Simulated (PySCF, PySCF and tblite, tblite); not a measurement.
**C₆H₇N₃: a path driven as rotation about a bond, and NMR exchange**

Aim: the barrier and rate of rotation about a bond in C₆H₇N₃ (`CN(C)C=C(C#N)C#N`), and what it does to NMR lines.

Programs: PySCF 2.14.0 with density-fitted response routines of our own, and tblite 0.8.0. All values are computed, except where a source is named. Atoms count from 0 throughout.

### 1 The starting structure

16 atoms, charge 0, multiplicity 1; geometry from: force field or distance geometry start.

Bonds of the start (Å): C0–H10 1.11, C0–H11 1.09, C0–H9 1.10, C0–N1 1.47, C2–H12 1.11, C2–H13 1.10, C2–H14 1.09, C3–C4 1.34, C3–H15 1.10, C4–C5 1.42, C4–C7 1.43, C5–N6 1.16, C7–N8 1.16, N1–C2 1.46, N1–C3 1.40.

### 2 GFN2-xTB relaxation, start minimum

What the job is given:

```
{"job": {"xc": "GFN2-xTB", "basis": "xTB", "kind": "relax"}, "charge": 0, "multiplicity": 1}
C     -1.452700    -1.588100    -0.241700
N     -0.665000    -0.351900    -0.179300
C     -1.416600     0.836100     0.199300
C      0.733600    -0.404600    -0.212500
C      1.711700     0.505400    -0.073500
C      1.458400     1.886800     0.136600
N      1.265000     3.019600     0.321500
C      3.076100     0.088900    -0.171200
N      4.174500    -0.282700    -0.252500
H     -1.672800    -1.957000     0.772600
H     -2.415700    -1.404300    -0.753800
H     -0.946700    -2.374400    -0.799200
H     -2.509100     0.645800     0.218900
H     -1.250800     1.638800    -0.533700
H     -1.149300     1.192600     1.198900
H      1.051700    -1.442000    -0.364600
```

Launch:

```bash
OMP_NUM_THREADS=1 python ens_run.py task.json out
```

The driver reads the study from task.json and runs its stages one after another.

The program printed:

```text
step      E/eV     max force
  0    -682.53744    3.472
  1    -682.47907    5.557
  2    -682.63160    1.852
  3    -682.67701    1.572
  4    -682.70816    0.709
  5    -682.72812    1.146
  6    -682.74801    1.368
  7    -682.76575    0.375
  8    -682.77492    0.256
  9    -682.78049    0.366
 10    -682.78657    0.286
 11    -682.78961    0.167
 12    -682.79238    0.214
 13    -682.79531    0.291
 14    -682.79847    0.247
 15    -682.80141    0.129
 16    -682.80405    0.125
 17    -682.80642    0.211
 18    -682.80859    0.208
 19    -682.81040    0.125
 20    -682.81165    0.086
 21    -682.81239    0.079
 22    -682.81284    0.073
 23    -682.81316    0.041
 24    -682.81346    0.053
 25    -682.81384    0.082
 26    -682.81446    0.112
 27    -682.81544    0.123
 28    -682.81664    0.097
 29    -682.81761    0.087
 30    -682.81820    0.060
 31    -682.81861    0.054
 32    -682.81899    0.053
 33    -682.81929    0.053
 34    -682.81946    0.034
 35    -682.81957    0.031
 36    -682.81971    0.039
 37    -682.81990    0.060
 38    -682.82011    0.058
 39    -682.82032    0.042
 40    -682.82058    0.052
 41    -682.82097    0.077
 42    -682.82153    0.125
 43    -682.82214    0.121
 44    -682.82261    0.057
 45    -682.82292    0.035
 46    -682.82315    0.064
 47    -682.82341    0.076
 48    -682.82373    0.078
 49    -682.82412    0.050
 50    -682.82469    0.073
 51    -682.82509    0.135
 52    -682.82598    0.123
 53    -682.82663    0.060
 54    -682.82698    0.050
 55    -682.82723    0.069
 56    -682.82752    0.070
 57    -682.82769    0.046
 58    -682.82779    0.027
 59    -682.82790    0.041
 60    -682.82806    0.070
 61    -682.82828    0.076
 62    -682.82849    0.048
 63    -682.82862    0.024
 64    -682.82872    0.029
 65    -682.82882    0.039
 66    -682.82888    0.022
 67    -682.82890    0.027
 68    -682.82890    0.055
 69    -682.82892    0.018
 70    -682.82893    0.013
 71    -682.82894    0.030
 72    -682.82895    0.013
 73    -682.82896    0.005
 74    -682.82896    0.010
 75    -682.82897    0.018
 76    -682.82897    0.013
 77    -682.82898    0.006
 78    -682.82898    0.006
 79    -682.82898    0.014
 80    -682.82899    0.017
 81    -682.82900    0.011
 82    -682.82900    0.004
 83    -682.82900    0.005
 84    -682.82901    0.010
 85    -682.82901    0.012
 86    -682.82901    0.007
 87    -682.82901    0.004
 88    -682.82902    0.007
 89    -682.82902    0.010
 90    -682.82902    0.009
 91    -682.82903    0.005
 92    -682.82903    0.003
```

Gain 0.292 eV; displacement 0.21 Å root mean square.

### 3 Relaxed scan, rotation

What the job is given:

```
{"job": {"xc": "GFN2-xTB", "basis": "xTB", "coordinate": [["t", [4, 3, 1, 0], 0.25], ["t", [4, 3, 1, 2], 0.25], ["t", [15, 3, 1, 0], 0.25], ["t", [15, 3, 1, 2], 0.25]], "kind": "drive"}, "charge": 0, "multiplicity": 1}
C     -1.481272    -1.586950    -0.218325
N     -0.647683    -0.419489    -0.093236
C     -1.311532     0.827786     0.205011
C      0.678814    -0.500651    -0.210073
C      1.605951     0.498543    -0.083196
C      1.373385     1.851159     0.222596
N      1.247986     2.965527     0.473888
C      2.966547     0.174529    -0.266859
N      4.071327    -0.096677    -0.418234
H     -2.023162    -1.769214     0.713755
H     -2.209530    -1.447993    -1.021584
H     -0.876803    -2.462407    -0.445255
H     -2.387631     0.673163     0.192396
H     -1.056178     1.587922    -0.535548
H     -1.019867     1.201662     1.189204
H      1.062051    -1.487967    -0.438802
```

The program printed:

```text
point  coordinate     E/eV
  0    -74.500     -682.79730
  1    -60.200     -682.69820
  2    -45.900     -682.52141
  3    -30.900     -682.29348
  4    -15.100     -682.09510
  5      1.200     -682.02685
  6     17.300     -682.11356
  7     33.100     -682.32696
  8     47.900     -682.54795
  9     62.300     -682.71769
 10     76.500     -682.80820
 11     90.900     -682.82398
```

The highest point is number 5, 17.8 kcal/mol above the first.

### 4 Nudged elastic band, leg 1

Changed since step 3:

```diff
@@ -1,2 +1,2 @@
-{"job": {"xc": "GFN2-xTB", "basis": "xTB", "coordinate": [["t", [4, 3, 1, 0], 0.25], ["t", [4, 3, 1, 2], 0.25], ["t", [15, 3, 1, 0], 0.25], ["t", [15, 3, 1, 2], 0.25]], "kind": "drive"}, "charge": 0, "multiplicity": 1}
+{"job": {"xc": "GFN2-xTB", "basis": "xTB", "kind": "neb"}, "charge": 0, "multiplicity": 1}
 C     -1.481272    -1.586950    -0.218325
```

The program printed:

```text
image   E - E0 / eV
  0       0.0000
  1       0.0976
  2       0.4834
  3       0.7995
  4       0.3805
  5       0.0560
  6      -0.0000
```

The highest point is number 3, 18.4 kcal/mol above the first.

### 5 Saddle search, leg 1

What the job is given:

```
{"job": {"xc": "GFN2-xTB", "basis": "xTB", "kind": "saddle"}, "charge": 0, "multiplicity": 1}
C     -1.166918    -1.239785     0.522758
N     -0.780389    -0.444485    -0.631658
C     -1.436589     0.853726    -0.656987
C      0.613396    -0.338040    -0.804992
C      1.504780     0.176233     0.068329
C      1.163023     0.788966     1.299259
N      0.905673     1.327973     2.277357
C      2.889790     0.196995    -0.234233
N      4.007722     0.213187    -0.480870
H     -0.923897    -0.771381     1.485556
H     -2.243931    -1.394310     0.471932
H     -0.674727    -2.209993     0.462331
H     -2.510715     0.695612    -0.736414
H     -1.097313     1.409403    -1.529938
H     -1.229943     1.446410     0.244940
H      0.980040    -0.710511    -1.757371
```

The program printed:

```text
step      E/eV     max force
  0    -682.02949   0.0402
  1    -682.02664   0.1004
  2    -682.02829   0.0292
  3    -682.02694   0.0492
  4    -682.02698   0.0092
  5    -682.02698   0.0075
  6    -682.02698   0.0000
lowest wavenumbers (cm-1): -191.2 87.4 125.7 132.3 184.1 205.9
```

Point group Cs; 1 imaginary mode, 191i cm⁻¹, carried by C0, C2, H15, C3. Steps downhill from it reached both ends.

### 6 Saddle search, other pyramid

What the job is given:

```
{"job": {"xc": "GFN2-xTB", "basis": "xTB", "kind": "saddle"}, "charge": 0, "multiplicity": 1}
C     -1.507750     0.306307    -1.660524
N     -0.783798    -0.439194    -0.642360
C     -1.255428    -1.810128    -0.521357
C      0.615030    -0.356520    -0.798598
C      1.496077     0.207242     0.053655
C      1.153847     0.827158     1.281182
N      0.905695     1.334364     2.278464
C      2.883712     0.215317    -0.238698
N      4.003444     0.220700    -0.476716
H     -1.428114    -0.138928    -2.661617
H     -2.557490     0.336482    -1.372956
H     -1.125284     1.325744    -1.693175
H     -2.305068    -1.780785    -0.233336
H     -0.691664    -2.311355     0.264481
H     -1.160417    -2.384368    -1.453015
H      0.996745    -0.802973    -1.712604
```

The program printed:

```text
step      E/eV     max force
  0    -682.00365   0.6464
  1    -682.05277   0.1105
  2    -682.05597   0.1421
  3    -682.05612   0.0181
  4    -682.05614   0.0137
  5    -682.05614   0.0147
  6    -682.05614   0.0000
lowest wavenumbers (cm-1): -136.8 90.7 91.6 119.5 187.0 207.7
```

Point group Cs; 1 imaginary mode, 137i cm⁻¹, carried by C0, C2, C3, H15. Steps downhill from it reached both ends.

### 7 Shieldings, start: PBE0/pcSseg-1 in water

What the job is given:

```
{"job": {"kind": "nmr", "xc": "PBE0", "basis": "pcSseg-1", "solvent": "water", "pop": false}, "charge": 0, "multiplicity": 1}
C     -1.481272    -1.586950    -0.218325
N     -0.647683    -0.419489    -0.093236
C     -1.311532     0.827786     0.205011
C      0.678814    -0.500651    -0.210073
C      1.605951     0.498543    -0.083196
C      1.373385     1.851159     0.222596
N      1.247986     2.965527     0.473888
C      2.966547     0.174529    -0.266859
N      4.071327    -0.096677    -0.418234
H     -2.023162    -1.769214     0.713755
H     -2.209530    -1.447993    -1.021584
H     -0.876803    -2.462407    -0.445255
H     -2.387631     0.673163     0.192396
H     -1.056178     1.587922    -0.535548
H     -1.019867     1.201662     1.189204
H      1.062051    -1.487967    -0.438802
```

The program printed:

```text
coarse grid: 14048 points
cycle   1  E = -396.4328952469  dE =  1.436e+00  |g| = 5.646e-01  |ddm| = 3.871e+00
cycle   2  E = -396.2060452598  dE =  2.268e-01  |g| = 1.166e+00  |ddm| = 1.646e+00
cycle   3  E = -396.5062659981  dE = -3.002e-01  |g| = 1.031e-01  |ddm| = 1.085e+00
cycle   4  E = -396.5081168308  dE = -1.851e-03  |g| = 6.069e-02  |ddm| = 1.181e-01
cycle   5  E = -396.5088486282  dE = -7.318e-04  |g| = 1.849e-02  |ddm| = 5.180e-02
cycle   6  E = -396.5089221867  dE = -7.356e-05  |g| = 4.147e-03  |ddm| = 1.602e-02
cycle   7  E = -396.5089259852  dE = -3.798e-06  |g| = 1.123e-03  |ddm| = 3.632e-03
final grid: 137832 points
cycle   8  E = -396.5595603128  dE = -4.579e-05  |g| = 7.123e-03  |ddm| = 3.964e-02
cycle   9  E = -396.5595584667  dE =  1.846e-06  |g| = 7.791e-03  |ddm| = 1.249e-02
cycle  10  E = -396.5595721034  dE = -1.364e-05  |g| = 2.003e-03  |ddm| = 6.551e-03
cycle  11  E = -396.5595729780  dE = -8.746e-07  |g| = 4.170e-04  |ddm| = 1.615e-03
cycle  12  E = -396.5595730062  dE = -2.824e-08  |g| = 2.115e-04  |ddm| = 4.484e-04
cycle  13  E = -396.5595730146  dE = -8.385e-09  |g| = 6.171e-05  |ddm| = 1.851e-04
cycle  14  E = -396.5595730154  dE = -8.293e-10  |g| = 1.055e-05  |ddm| = 4.924e-05
converged SCF energy = -396.5595730154

GIAO shielding tensors (ppm)
atom      isotropic    diamagn.    paramagn.     s11        s22        s33       span
  0 C      138.562     244.622    -106.060    105.112    124.642    185.932     80.820
  1 N      120.762     332.192    -211.430     10.213    154.675    197.398    187.185
  2 C      147.171     249.683    -102.512    129.927    132.109    179.478     49.551
  3 C       19.660     251.392    -231.732    -82.822     19.261    122.540    205.361
  4 C      140.414     256.213    -115.800     99.142    160.375    161.724     62.582
  5 C       60.491     256.713    -196.222    -52.248    -49.850    283.571    335.819
  6 N      -33.198     342.641    -375.839   -206.731   -113.035    220.171    426.901
  7 C       59.970     255.131    -195.161    -54.165    -51.164    285.239    339.404
  8 N      -21.044     342.055    -363.099   -188.320   -107.895    233.081    421.401
  9 H       28.196      28.504      -0.308     24.218     25.947     34.421     10.204
 10 H       28.226      28.369      -0.143     24.220     26.022     34.435     10.215
 11 H       28.424      29.046      -0.622     24.604     27.051     33.618      9.014
 12 H       28.509      30.274      -1.765     24.019     27.852     33.655      9.636
 13 H       27.835      32.030      -4.195     23.217     27.528     32.761      9.544
 14 H       27.953      31.953      -4.000     23.661     27.138     33.061      9.400
 15 H       24.348      31.537      -7.189     21.428     22.900     28.716      7.287
```

It took 24 s on 1 thread of Arm Neoverse V1, shared host; peak memory 1 GiB.

Key values: HOMO -6.68 eV, LUMO -1.13 eV; dipole 11.93 D.

(Continued in part 2 of 2.)
